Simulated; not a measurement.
# Mg2As: one candidate structure, part 2 of 3

Where does Mg2As go from the start given, anatase type (I4_1/amd, No. 141)?

DFT PBE, scalar-relativistic, plane waves, PAW. The steps go on from the part before.

## 3. Rough relaxation on the coarse mesh

Edit input.yaml of step 2 so:

```diff
@@ -25 +25,6 @@
   eigenvalues: true
+relax:
+  adjacent_minimum: "off"
+  f_tol: 0.04
+  max_steps: 70
+  cell: { stress_tol: 0.4 }
```

Command:

```bash
> dft run input.yaml --threads 1 --pin off --max-ram 2560MiB --backend cpu --events-out ev --progress --plain --runs-dir out
```

Output:

```text
Warning: RAYON_NUM_THREADS=1 ignored (pool sized by the plan → 1); use --threads N
basis.fft_grid_basis auto: the FFT boxes are laid along the combinations [[1, 0, 1], [0, 1, 1], [0, 0, 1]] of the cell's own vectors, 4.707, 4.707 and 6.787 Å long. The dense box has 32×32×48 points. Along the cell's own vectors, as sized, it would have 48×48×48, 2.25 times as many. Of the 16 symmetry operations that the crystal satisfies within crystal.symmetry.tolerance (time reversal apart; of a slab, those that keep its plane) the dense box along the cell's own vectors carries 16, and the one as laid loses 12 of those. basis.fft_grid_basis: typed keeps the cell's own vectors: state it where this run's energies or levels are differenced outside the engine with another run's, or held beside a run that keeps those vectors.
Engine: dft, aarch64-unknown-linux-gnu
Pseudopotentials: kind: paw
Pseudopotential: Mg, paw, valence charge 10, recommended cutoff 420 eV (normal), Mg.paw
Pseudopotential: As, paw, valence charge 15, recommended cutoff 420 eV (normal), As.paw
Functional definition: PBE
  parameter kappa = 0.804
  parameter beta = 0.06672455060314922
  exchange = pbe_x(kappa = kappa, mu = beta*pi^2/3)
  correlation = pbe_c(beta = beta)
Crystal: 6 atoms, lattice volume = 131.047 Å³
Basis set: ecut = 420 eV, 2555 PW (Γ), FFT grids on a1+a3, a2+a3, a3, exchange–correlation on 64×64×96 points (8 copies of the dense FFT grid, shifted against one another)
Bands: 42, of which v1, the nominal top of the filled ones, is band 35 counted from 1 (34 counted from 0)
Symmetry: 16 space group operations
Space group: I41/amd (ITA 141), of the structure as read, at distance tolerance 5.1e-5 Å
k-points: 30 of 216
Non-local potential: Mg, projectors of the file, l = 0: 3, l = 1: 2, l = 2: 1
Non-local potential: As, projectors of the file, l = 0: 2, l = 1: 2, l = 2: 3, l = 3: 1
PAW form: soft (Blöchl's): semilocal exchange-correlation on the pseudo side does not see the compensation charge
PAW one-centre angular grid: Mg, 110 points (default); XC on 64 Gauss nodes
PAW one-centre angular grid: As, 590 points (default); XC on 64 Gauss nodes
Initial density: superposition of atomic densities (neutral atoms: chi_scale 0, normalization atom), corrected by the library's trained network
Initial wavefunctions: pseudopotential atomic-orbital guess
Functional: x = pbe(κ = 0.804, μ = 0.2195149727645171), c = pbe(β = 0.06672455060314922)
SCF iter   1: F=—  HF=-17407.065857 eV  |F-HF|=—  |Δ(HF+E_count)|=         —  Δρ=2.58e-3  dr2=2.70e-2  ethr=1.77e-3  ⟨swp⟩=6.8  Hψ=5566  notcnv=0  defer=3
preconditioner: auto → Kerker (q_TF=auto, 2.458 Å⁻¹)  [metal: Δε(μ)=0.036 eV  Ē_g=8.325 eV  σ=0.100 eV  W_gap=0.20  n_scr=32 (ndim 8)  ℏωp=13.8 eV  f_vac=0.000  D(μ)=2.85/eV (n_scr^D=14)]
SCF iter   2: F=—  HF=-17407.061618 eV  |F-HF|=—  |Δ(HF+E_count)|=   4.24e-3  Δρ=1.86e-3  dr2=1.55e-2  ethr=3.86e-5  ⟨swp⟩=1.0  Hψ=1509  notcnv=0  defer=3
SCF iter   3: F=—  HF=-17407.057050 eV  |F-HF|=—  |Δ(HF+E_count)|=   4.57e-3  Δρ=6.53e-4  dr2=1.97e-3  ethr=2.21e-5  ⟨swp⟩=2.0  Hψ=1420  notcnv=0  defer=3
SCF iter   4: F=—  HF=-17407.056526 eV  |F-HF|=—  |Δ(HF+E_count)|=   5.24e-4  Δρ=1.99e-4  dr2=9.19e-5  ethr=2.81e-6  ⟨swp⟩=2.0  Hψ=1448  notcnv=0  defer=3
SCF iter   5: F=—  HF=-17407.056479 eV  |F-HF|=—  |Δ(HF+E_count)|=   4.74e-5  Δρ=9.18e-5  dr2=1.93e-5  ethr=1.31e-7  ⟨swp⟩=2.0  Hψ=1783  notcnv=0  defer=3
SCF iter   6: F=—  HF=-17407.056468 eV  |F-HF|=—  |Δ(HF+E_count)|=   1.05e-5  Δρ=3.72e-5  dr2=1.65e-6  ethr=2.76e-8  ⟨swp⟩=2.0  Hψ=1786  notcnv=0  defer=3
SCF iter   7: F=-17407.056469 eV  HF=-17407.056469 eV  |F-HF|=1.58e-8  |Δ(HF+E_count)|=   6.86e-7  Δρ=7.27e-6  dr2=8.77e-8  ethr=1.43e-10  ⟨swp⟩=9.0  Hψ=5911  notcnv=0
SCF 1 converged in 7 iterations: F = -17407.056469 eV  dr2 = 8.77e-8
relax step   1: F+E_penalty+E_count = -17407.05646888 eV  Δ(F+E_penalty+E_count) = +0.000e0 eV  max|allowed force component| = 8.375e-1 eV/Å  Δτ_max = 0.0000 Å  P = +16.227 GPa  Ω = 131.047 Å³  (7 SCF iters, dr2 threshold 1.00e-7 eV, accepted)
Crystal: 6 atoms, lattice volume = 150.389 Å³
Basis set: ecut = 420 eV, 2953 PW (Γ), FFT grids on a1+a3, a2+a3, a3, exchange–correlation on 64×64×96 points (8 copies of the dense FFT grid, shifted against one another)
Initial density: handed on by an earlier stage of this run
Initial wavefunctions: those handed on with the density
iter 1 solved again at ethr=9.69e-5 eV; its pass at ethr=3.10e-3 eV (dr2=6.78e-2 eV) is discarded
SCF iter   1: F=—  HF=-17408.390146 eV  |F-HF|=—  |Δ(HF+E_count)|=         —  Δρ=4.84e-3  dr2=6.74e-2  ethr=9.69e-5  ⟨swp⟩=1.7  Hψ=6822  notcnv=0
preconditioner: auto → Kerker (q_TF=auto, 2.402 Å⁻¹)  [metal: Δε(μ)=0.021 eV  Ē_g=7.621 eV  σ=0.100 eV  W_gap=0.12  n_scr=32 (ndim 8)  ℏωp=12.8 eV  f_vac=0.000  D(μ)=2.41/eV (n_scr^D=10)]
SCF iter   2: F=—  HF=-17408.376347 eV  |F-HF|=—  |Δ(HF+E_count)|=   1.38e-2  Δρ=3.26e-3  dr2=3.66e-2  ethr=9.62e-5  ⟨swp⟩=1.1  Hψ=1263  notcnv=0
SCF iter   3: F=—  HF=-17408.366170 eV  |F-HF|=—  |Δ(HF+E_count)|=   1.02e-2  Δρ=8.37e-4  dr2=3.48e-3  ethr=5.23e-5  ⟨swp⟩=2.0  Hψ=1497  notcnv=0
SCF iter   4: F=—  HF=-17408.365449 eV  |F-HF|=—  |Δ(HF+E_count)|=   7.22e-4  Δρ=4.94e-4  dr2=7.09e-4  ethr=4.97e-6  ⟨swp⟩=2.0  Hψ=1842  notcnv=0
SCF iter   5: F=—  HF=-17408.365280 eV  |F-HF|=—  |Δ(HF+E_count)|=   1.68e-4  Δρ=2.48e-4  dr2=1.83e-4  ethr=1.01e-6  ⟨swp⟩=2.0  Hψ=1803  notcnv=0
SCF iter   6: F=—  HF=-17408.365178 eV  |F-HF|=—  |Δ(HF+E_count)|=   1.03e-4  Δρ=8.57e-5  dr2=1.42e-5  ethr=2.61e-7  ⟨swp⟩=2.0  Hψ=1479  notcnv=0
SCF iter   7: F=—  HF=-17408.365187 eV  |F-HF|=—  |Δ(HF+E_count)|=   9.25e-6  Δρ=2.06e-5  dr2=6.29e-7  ethr=2.03e-8  ⟨swp⟩=2.6  Hψ=2048  notcnv=0
SCF iter   8: F=-17408.365188 eV  HF=-17408.365188 eV  |F-HF|=9.54e-9  |Δ(HF+E_count)|=   6.00e-7  Δρ=4.31e-6  dr2=3.04e-8  ethr=8.57e-10  ⟨swp⟩=6.5  Hψ=5670  notcnv=0
SCF 2 converged in 8 iterations: F = -17408.365188 eV  dr2 = 3.04e-8
relax step   2: F+E_penalty+E_count = -17408.36518752 eV  Δ(F+E_penalty+E_count) = -1.309e0 eV  max|allowed force component| = 2.742e-1 eV/Å  Δτ_max = 0.0326 Å  P = +5.459 GPa  Ω = 150.389 Å³  energy of the carried Pulay correction = -1.234e-3 eV  (8 SCF iters, dr2 threshold 6.00e-7 eV, accepted)
Crystal: 6 atoms, lattice volume = 162.679 Å³
Basis set: ecut = 420 eV, 3145 PW (Γ), FFT grids on a1+a3, a2+a3, a3, exchange–correlation on 64×64×96 points (8 copies of the dense FFT grid, shifted against one another)
iter 1 solved again at ethr=2.16e-5 eV; its pass at ethr=3.10e-3 eV (dr2=1.51e-2 eV) is discarded
SCF iter   1: F=—  HF=-17408.630205 eV  |F-HF|=—  |Δ(HF+E_count)|=         —  Δρ=2.26e-3  dr2=1.50e-2  ethr=2.16e-5  ⟨swp⟩=2.0  Hψ=6975  notcnv=0
preconditioner: auto → Kerker (q_TF=auto, 2.371 Å⁻¹)  [metal: Δε(μ)=0.049 eV  Ē_g=7.331 eV  σ=0.100 eV  W_gap=0.27  n_scr=32 (ndim 8)  ℏωp=12.4 eV  f_vac=0.005  D(μ)=2.51/eV (n_scr^D=10)]
SCF iter   2: F=—  HF=-17408.627097 eV  |F-HF|=—  |Δ(HF+E_count)|=   3.11e-3  Δρ=1.53e-3  dr2=8.44e-3  ethr=2.14e-5  ⟨swp⟩=1.2  Hψ=1267  notcnv=0
SCF iter   3: F=—  HF=-17408.625030 eV  |F-HF|=—  |Δ(HF+E_count)|=   2.07e-3  Δρ=3.78e-4  dr2=7.64e-4  ethr=1.21e-5  ⟨swp⟩=2.4  Hψ=1793  notcnv=0
SCF iter   4: F=—  HF=-17408.624922 eV  |F-HF|=—  |Δ(HF+E_count)|=   1.07e-4  Δρ=1.86e-4  dr2=1.21e-4  ethr=1.09e-6  ⟨swp⟩=2.0  Hψ=1842  notcnv=0
SCF iter   5: F=—  HF=-17408.624800 eV  |F-HF|=—  |Δ(HF+E_count)|=   1.22e-4  Δρ=1.08e-4  dr2=3.94e-5  ethr=1.72e-7  ⟨swp⟩=2.0  Hψ=1855  notcnv=0
SCF iter   6: F=—  HF=-17408.624807 eV  |F-HF|=—  |Δ(HF+E_count)|=   6.93e-6  Δρ=3.70e-5  dr2=2.61e-6  ethr=5.63e-8  ⟨swp⟩=2.0  Hψ=1842  notcnv=0
SCF iter   7: F=-17408.624809 eV  HF=-17408.624809 eV  |F-HF|=6.01e-8  |Δ(HF+E_count)|=   2.16e-6  Δρ=8.58e-6  dr2=1.68e-7  ethr=8.57e-10  ⟨swp⟩=8.0  Hψ=6174  notcnv=0
SCF 3 converged in 7 iterations: F = -17408.624809 eV  dr2 = 1.68e-7
relax step   3: F+E_penalty+E_count = -17408.62480911 eV  Δ(F+E_penalty+E_count) = -2.596e-1 eV  max|allowed force component| = 6.656e-2 eV/Å  Δτ_max = 0.0131 Å  P = +1.350 GPa  Ω = 162.679 Å³  energy of the carried Pulay correction = -1.934e-3 eV  (7 SCF iters, dr2 threshold 6.00e-7 eV, accepted)
Crystal: 6 atoms, lattice volume = 167.374 Å³
Basis set: ecut = 420 eV, 3293 PW (Γ), FFT grids on a1+a3, a2+a3, a3, exchange–correlation on 64×64×96 points (8 copies of the dense FFT grid, shifted against one another)
iter 1 solved again at ethr=2.18e-6 eV; its pass at ethr=3.10e-3 eV (dr2=1.52e-3 eV) is discarded
SCF iter   1: F=—  HF=-17408.647528 eV  |F-HF|=—  |Δ(HF+E_count)|=         —  Δρ=7.34e-4  dr2=1.53e-3  ethr=2.18e-6  ⟨swp⟩=2.0  Hψ=6848  notcnv=0
preconditioner: auto → Kerker (q_TF=auto, 2.359 Å⁻¹)  [metal: Δε(μ)=0.039 eV  Ē_g=7.240 eV  σ=0.100 eV  W_gap=0.22  n_scr=32 (ndim 8)  ℏωp=12.2 eV  f_vac=0.009  D(μ)=2.73/eV (n_scr^D=10)]
SCF iter   2: F=—  HF=-17408.647218 eV  |F-HF|=—  |Δ(HF+E_count)|=   3.10e-4  Δρ=5.01e-4  dr2=8.85e-4  ethr=2.18e-6  ⟨swp⟩=1.4  Hψ=1273  notcnv=0
SCF iter   3: F=—  HF=-17408.647010 eV  |F-HF|=—  |Δ(HF+E_count)|=   2.08e-4  Δρ=1.24e-4  dr2=1.06e-4  ethr=1.26e-6  ⟨swp⟩=2.0  Hψ=1482  notcnv=0
SCF iter   4: F=—  HF=-17408.646888 eV  |F-HF|=—  |Δ(HF+E_count)|=   1.22e-4  Δρ=6.34e-5  dr2=1.29e-5  ethr=1.52e-7  ⟨swp⟩=2.0  Hψ=1849  notcnv=0
SCF iter   5: F=—  HF=-17408.646886 eV  |F-HF|=—  |Δ(HF+E_count)|=   1.69e-6  Δρ=3.76e-5  dr2=4.22e-6  ethr=1.84e-8  ⟨swp⟩=2.0  Hψ=1868  notcnv=0
SCF iter   6: F=-17408.646887 eV  HF=-17408.646887 eV  |F-HF|=1.01e-7  |Δ(HF+E_count)|=   1.36e-6  Δρ=1.47e-5  dr2=3.56e-7  ethr=8.57e-10  ⟨swp⟩=6.0  Hψ=6851  notcnv=0
SCF 4 converged in 6 iterations: F = -17408.646887 eV  dr2 = 3.56e-7
relax step   4: F+E_penalty+E_count = -17408.64688720 eV  Δ(F+E_penalty+E_count) = -2.208e-2 eV  max|allowed force component| = 9.037e-3 eV/Å  Δτ_max = 0.0024 Å  P = +0.189 GPa  Ω = 167.374 Å³  energy of the carried Pulay correction = -2.186e-3 eV  (6 SCF iters, dr2 threshold 6.00e-7 eV, accepted)
Basis set: ecut = 420 eV, 3293 PW (Γ), FFT grids on a1+a3, a2+a3, a3, exchange–correlation on 72×72×100 points (8 copies of the dense FFT grid, shifted against one another)
Initial wavefunctions: pseudopotential atomic-orbital guess (no wavefunctions were taken with the density)
iter 1 solved again at ethr=2.05e-8 eV; its pass at ethr=3.10e-3 eV (dr2=1.44e-5 eV) is discarded
SCF iter   1: F=—  HF=-17408.655243 eV  |F-HF|=—  |Δ(HF+E_count)|=         —  Δρ=2.27e-4  dr2=8.38e-6  ethr=2.05e-8  ⟨swp⟩=3.5  Hψ=8611  notcnv=0
preconditioner: auto → Kerker (q_TF=auto, 2.359 Å⁻¹)  [metal: Δε(μ)=0.037 eV  Ē_g=7.247 eV  σ=0.100 eV  W_gap=0.21  n_scr=32 (ndim 8)  ℏωp=12.2 eV  f_vac=0.008  D(μ)=2.77/eV (n_scr^D=10)]
SCF iter   2: F=—  HF=-17408.655542 eV  |F-HF|=—  |Δ(HF+E_count)|=   2.99e-4  Δρ=1.19e-4  dr2=2.18e-6  ethr=1.20e-8  ⟨swp⟩=2.0  Hψ=2075  notcnv=0
SCF iter   3: F=—  HF=-17408.655628 eV  |F-HF|=—  |Δ(HF+E_count)|=   8.61e-5  Δρ=4.11e-5  dr2=3.29e-7  ethr=3.11e-9  ⟨swp⟩=2.4  Hψ=2032  notcnv=0
SCF iter   4: F=—  HF=-17408.655637 eV  |F-HF|=—  |Δ(HF+E_count)|=   9.75e-6  Δρ=4.13e-6  dr2=2.38e-8  ethr=4.70e-10  ⟨swp⟩=2.2  Hψ=1940  notcnv=0
SCF iter   5: F=—  HF=-17408.655638 eV  |F-HF|=—  |Δ(HF+E_count)|=   1.92e-8  Δρ=1.63e-6  dr2=4.91e-9  ethr=5.49e-12  ⟨swp⟩=5.5  Hψ=4935  notcnv=0
SCF iter   6: F=-17408.655638 eV  HF=-17408.655638 eV  |F-HF|=4.07e-10  |Δ(HF+E_count)|=   1.09e-8  Δρ=3.92e-7  dr2=4.21e-10  ethr=5.49e-12  ⟨swp⟩=4.0  Hψ=3726  notcnv=0
SCF 5 converged in 6 iterations: F = -17408.655638 eV  dr2 = 4.21e-10
relax step   5: F+E_penalty+E_count = -17408.65563753 eV  Δ(F+E_penalty+E_count) = -8.750e-3 eV  max|allowed force component| = 8.912e-3 eV/Å  Δτ_max = 0.0000 Å  P = +0.293 GPa  Ω = 167.374 Å³  stress off target by 4.13e-1 GPa  SCF on the basis re-selected at this cell (its energy is not comparable with the rows above)  (6 SCF iters)
basis re-selected at this cell: Δ(F+E_penalty+E_count) = -8.750e-3 eV, ΔP = +0.104 GPa vs the last step (what re-selecting the basis moved, of the pressure what is left beyond the Pulay correction that the steps carried, after the strain that the cell walked since its last selection, with what the two solves' SCF thresholds leave and, on support functions, any second-order correction that the steps lacked; it is no measure of the basis error at this ecutwfc). The dense FFT grid was sized anew with the basis: this SCF ran on 36×36×50 points, the steps before it on 32×32×48, so part of this shift can come from that change (see relax.cell in the input reference). This SCF's stress stands 4.13e-1 GPa from its target on what of the cell is left free (relax.cell.stress_tol is 4.00e-1 GPa) and its largest allowed force component is 8.91e-3 eV/Å (relax.f_tol is 4.00e-2 eV/Å): not within both, so this SCF does not close the relaxation
Crystal: 6 atoms, lattice volume = 168.863 Å³
Basis set: ecut = 420 eV, 3309 PW (Γ), FFT grids on a1+a3, a2+a3, a3, exchange–correlation on 72×72×100 points (8 copies of the dense FFT grid, shifted against one another)
iter 1 solved again at ethr=4.07e-7 eV; its pass at ethr=3.10e-3 eV (dr2=2.85e-4 eV) is discarded
SCF iter   1: F=—  HF=-17408.657357 eV  |F-HF|=—  |Δ(HF+E_count)|=         —  Δρ=5.36e-4  dr2=3.03e-4  ethr=4.07e-7  ⟨swp⟩=3.0  Hψ=5981  notcnv=0
preconditioner: auto → LDOS  [metal: Δε(μ)=0.041 eV  Ē_g=7.219 eV  σ=0.100 eV  W_gap=0.23  n_scr=32 (ndim 8)  ℏωp=12.1 eV  f_vac=0.014  D(μ)=2.75/eV (n_scr^D=10)  β→1.0]
SCF iter   2: F=—  HF=-17408.657396 eV  |F-HF|=—  |Δ(HF+E_count)|=   3.86e-5  Δρ=1.04e-4  dr2=2.83e-5  ethr=4.07e-7  ⟨swp⟩=2.0  Hψ=2200  notcnv=0
SCF iter   3: F=—  HF=-17408.657389 eV  |F-HF|=—  |Δ(HF+E_count)|=   6.78e-6  Δρ=3.61e-5  dr2=1.70e-6  ethr=4.04e-8  ⟨swp⟩=2.0  Hψ=2320  notcnv=0
SCF iter   4: F=-17408.657388 eV  HF=-17408.657389 eV  |F-HF|=3.53e-7  |Δ(HF+E_count)|=   3.35e-7  Δρ=1.38e-5  dr2=2.73e-7  ethr=6.10e-10  ⟨swp⟩=7.0  Hψ=5592  notcnv=0
SCF 6 converged in 4 iterations: F = -17408.657388 eV  dr2 = 2.73e-7
relax step   6: F+E_penalty+E_count = -17408.65738848 eV  Δ(F+E_penalty+E_count) = -1.751e-3 eV  max|allowed force component| = 1.686e-4 eV/Å  Δτ_max = 0.0076 Å  P = +0.020 GPa  Ω = 168.863 Å³  energy of the carried Pulay correction = -7.458e-5 eV  (4 SCF iters, dr2 threshold 4.27e-7 eV, accepted)
iter 1 solved again at ethr=6.04e-9 eV; its pass at ethr=3.10e-3 eV (dr2=4.23e-6 eV) is discarded
SCF iter   1: F=—  HF=-17408.657404 eV  |F-HF|=—  |Δ(HF+E_count)|=         —  Δρ=2.42e-5  dr2=2.75e-7  ethr=6.04e-9  ⟨swp⟩=4.0  Hψ=9236  notcnv=0
preconditioner: auto → LDOS  [metal: Δε(μ)=0.040 eV  Ē_g=7.221 eV  σ=0.100 eV  W_gap=0.22  n_scr=32 (ndim 8)  ℏωp=12.1 eV  f_vac=0.013  D(μ)=2.77/eV (n_scr^D=10)  β→1.0]
SCF iter   2: F=—  HF=-17408.657460 eV  |F-HF|=—  |Δ(HF+E_count)|=   5.61e-5  Δρ=6.96e-6  dr2=1.06e-7  ethr=3.92e-10  ⟨swp⟩=2.0  Hψ=2328  notcnv=0
SCF iter   3: F=—  HF=-17408.657459 eV  |F-HF|=—  |Δ(HF+E_count)|=   3.47e-7  Δρ=2.69e-6  dr2=1.53e-8  ethr=1.52e-10  ⟨swp⟩=2.0  Hψ=1842  notcnv=0
SCF iter   4: F=-17408.657459 eV  HF=-17408.657459 eV  |F-HF|=4.55e-10  |Δ(HF+E_count)|=   1.12e-7  Δρ=5.71e-7  dr2=1.02e-9  ethr=5.49e-12  ⟨swp⟩=5.9  Hψ=4650  notcnv=0
SCF 7 converged in 4 iterations: F = -17408.657459 eV  dr2 = 1.02e-9
relax step   7: F+E_penalty+E_count = -17408.65745939 eV  Δ(F+E_penalty+E_count) = -7.091e-5 eV  max|allowed force component| = 1.915e-4 eV/Å  Δτ_max = 0.0000 Å  P = +0.019 GPa  Ω = 168.863 Å³  stress off target by 1.13e-1 GPa  SCF on the basis re-selected at this cell (its energy is not comparable with the rows above)  (4 SCF iters)
basis re-selected at this cell: Δ(F+E_penalty+E_count) = -7.091e-5 eV, ΔP = -0.001 GPa vs the last step (what re-selecting the basis moved, of the pressure what is left beyond the Pulay correction that the steps carried, after the strain that the cell walked since its last selection, with what the two solves' SCF thresholds leave and, on support functions, any second-order correction that the steps lacked; it is no measure of the basis error at this ecutwfc). This SCF's stress stands 1.13e-1 GPa from its target on what of the cell is left free (relax.cell.stress_tol is 4.00e-1 GPa) and its largest allowed force component is 1.91e-4 eV/Å (relax.f_tol is 4.00e-2 eV/Å): within both
SCF converged after 4 iterations
Free energy (F): -17408.657459 eV
Harris-Foulkes:  -17408.657459 eV  (|F-HF|=4.55e-10)
Internal energy: -17408.643596 eV  (E = F + TS)
E sigma→0 (E₀):  -17408.650528 eV
Entropy (-TS):   -0.013863 eV (-2.310 meV/atom)
Fermi energy:    5.496740 eV
--- Per-component energies (eV) ---
  E_band       = -2082.148222
  E_kinetic    = 507.872349
  E_local      = -11963.741072  (includes V_loc(G=0)·N_el)
  E_nonlocal   = -959.157493
  E_hartree    = 5145.019721
  E_xc         = -272.689570
  E_vxc        = -305.957936  (∫ρ·V_xc dr)
  E_paw        = -4841.446140  (= ΣΔE_a)
  E_vpaw       = 348.795469  (= ΣTr[D̂ρ^β])
  E_aug_tail   = 0.000004  (compensation charges beyond the density's cutoff)
  E_ewald      = -5024.501395
  E_smearing   = -0.013863  (= −TS)
  E_closure    = 0.000000  (closes the sum)
  Σ components = -17408.657459   (vs F -17408.657459, Δ=0.00e0)
--- Forces (eV/Å), atoms counted from 1 ---
  atom   1  Mg     0.00000000     0.00000000    -0.00019150
  atom   2  Mg     0.00000000    -0.00000000    -0.00019150
  atom   3  Mg     0.00000000     0.00000000     0.00019150
  atom   4  Mg     0.00000000    -0.00000000     0.00019150
  atom   5  As     0.00000000     0.00000000     0.00000000
  atom   6  As     0.00000000     0.00000000     0.00000000
  max |Σ_I F_I| component: 8.46e-18 eV/Å
--- Stress (GPa, compression-positive) ---
       -0.028206       0.000000      -0.000000
        0.000000      -0.028206      -0.000000
        0.000000       0.000000       0.113001
  P = ⅓ Tr σ = 0.0189 GPa (0.189 kbar)
--- Band table (eV; the first three rows and the last of 30) ---
  k-point 0: bands = ["-71.4804", "-71.4802", "-71.4799", "-71.4798", "-38.2639", "-38.2639", "-38.2631", "-38.2631", "-38.2374", "-38.2367", "-38.2341", "-38.2332", "-38.2091", "-38.2091", "-38.2040", "-38.2040", "-30.0885", "-30.0884", "-30.0724", "-30.0723", "-30.0430", "-30.0430", "-30.0429", "-30.0427", "-30.0424", "-30.0424", "-6.3911", "-5.4732", "0.4405", "2.0491", "2.0491", "2.4491", "2.4491", "3.5286", "3.6376", "4.8429", "6.3110", "7.2220", "9.2954", "9.2954", "9.3147", "9.5510"]
  k-point 1: bands = ["-71.4803", "-71.4802", "-71.4799", "-71.4798", "-38.2641", "-38.2636", "-38.2634", "-38.2629", "-38.2371", "-38.2366", "-38.2344", "-38.2335", "-38.2091", "-38.2085", "-38.2047", "-38.2041", "-30.0883", "-30.0881", "-30.0724", "-30.0723", "-30.0431", "-30.0430", "-30.0427", "-30.0426", "-30.0425", "-30.0425", "-6.2858", "-5.4840", "0.4953", "1.5383", "1.7087", "1.7427", "2.2571", "3.7773", "4.9363", "5.6799", "6.9864", "7.1281", "7.4444", "7.8508", "9.3167", "9.6283"]
  k-point 2: bands = ["-71.4802", "-71.4801", "-71.4800", "-71.4799", "-38.2644", "-38.2641", "-38.2629", "-38.2626", "-38.2365", "-38.2362", "-38.2350", "-38.2344", "-38.2088", "-38.2070", "-38.2064", "-38.2045", "-30.0877", "-30.0877", "-30.0724", "-30.0723", "-30.0431", "-30.0429", "-30.0427", "-30.0426", "-30.0424", "-30.0424", "-6.0252", "-5.5547", "0.5080", "0.8756", "1.1893", "1.4009", "2.3267", "3.5974", "5.1839", "5.7500", "7.3689", "7.8073", "7.8397", "8.1148", "8.9013", "9.3294"]
  k-point 29: bands = ["-71.4803", "-71.4803", "-71.4798", "-71.4798", "-38.2639", "-38.2639", "-38.2631", "-38.2631", "-38.2370", "-38.2370", "-38.2337", "-38.2337", "-38.2091", "-38.2091", "-38.2040", "-38.2040", "-30.0885", "-30.0885", "-30.0724", "-30.0724", "-30.0431", "-30.0431", "-30.0428", "-30.0428", "-30.0423", "-30.0423", "-5.9845", "-5.9845", "1.6536", "1.6536", "1.6667", "1.6667", "3.0713", "3.0713", "4.7302", "4.7302", "6.7564", "6.7564", "7.9347", "7.9347", "8.9685", "8.9685"]
--- Relaxed structure (5 steps of the walk, 5 accepted, 2 SCFs on fresh bases) ---
  F+E_penalty+E_count = -17408.65745939 eV   max|allowed force component| = 1.915e-4 eV/Å   (the final SCF, on the basis selected at the relaxed cell)
  cell:  # Å, volume = 168.8631 Å³
    - [-2.559209629459858, 2.559209629459858, 6.445596825522775]
    - [2.559209629459858, -2.559209629459858, 6.445596825522775]
    - [2.559209629459858, 2.559209629459858, -6.445596825522775]
  atoms:
    - { symbol: Mg, position: [0.209620480475951, 0.209620480475951, -3.458721008903303e-33] }
    - { symbol: Mg, position: [0.9596204804759509, 0.45962048047595083, 0.49999999999999994] }
    - { symbol: Mg, position: [0.540379519524049, 0.04037951952404894, 0.5] }
    - { symbol: Mg, position: [0.7903795195240488, 0.7903795195240488, 2.666740761778957e-34] }
    - { symbol: As, position: [-2.749247673175246e-19, -2.7492476731751946e-19, 3.209121434208867e-33] }
    - { symbol: As, position: [0.75, 0.24999999999999997, 0.5] }
```

Wall time 80 s (1 thread of Arm Neoverse V1, shared host); peak memory 0.47 GiB.

Relaxation path:

| step | energy from step 1 (eV/cell) | largest force component (eV/Å) | pressure (GPa) | volume (Å³) |
| --- | --- | --- | --- | --- |
| 1 | 0.0000 | 0.8375 | 16.23 | 131.05 |
| 2 | -1.3087 | 0.2742 | 5.46 | 150.39 |
| 3 | -1.5683 | 0.0666 | 1.35 | 162.68 |
| 4 | -1.5904 | 0.0090 | 0.19 | 167.37 |
| 5 | -1.5992 | 0.0089 | 0.29 | 167.37 |
| 6 | -1.6009 | 0.0002 | 0.02 | 168.86 |
| 7 | -1.6010 | 0.0002 | 0.02 | 168.86 |

Step 1 is the start. Steps 5, 7 each repeat the geometry before them on a plane-wave basis chosen anew, so the energy can jump there without any move.

Lengths and angles in the start's conventional setting:

|  | before | after | change |
| --- | --- | --- | --- |
| a (Å) | 4.707 | 5.118 | +8.7 % |
| b (Å) | 4.707 | 5.118 | +8.7 % |
| c (Å) | 11.831 | 12.891 | +9.0 % |
| volume (Å³/atom) | 21.84 | 28.14 | +28.9 % |
| shortest distance (Å) | 2.409 | 2.612 | +8.4 % |
| space group (0.01 Å) | I4_1/amd | I4_1/amd | same |

Forces and stress were held to the start's 16 operations: a distortion of lower symmetry was not tested.

[end of part 2 of 3]
